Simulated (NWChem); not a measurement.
```
                SMILES           formula  geometry optimised at
-  -------------------  ----------------  ---------------------
A  [CH3][Bi]([Cl])[Cl]          CH3BiCl2          PBE0/def2-SVP
B              C[Si]Cl  CH3ClSi, singlet          PBE0/def2-SVP
C  [CH3][Sb]([Cl])[Cl]          CH3Cl2Sb          PBE0/def2-SVP
D               C[SiH]    CH4Si, singlet          PBE0/def2-SVP
```

Q: Rank by static isotropic polarisability, lowest first, as NWChem gives it at PBE0/def2-SVPD; def2 core potentials past Kr.

A: D (47.3 bohr³), B (58.7 bohr³), C (83.8 bohr³), A (89.1 bohr³)
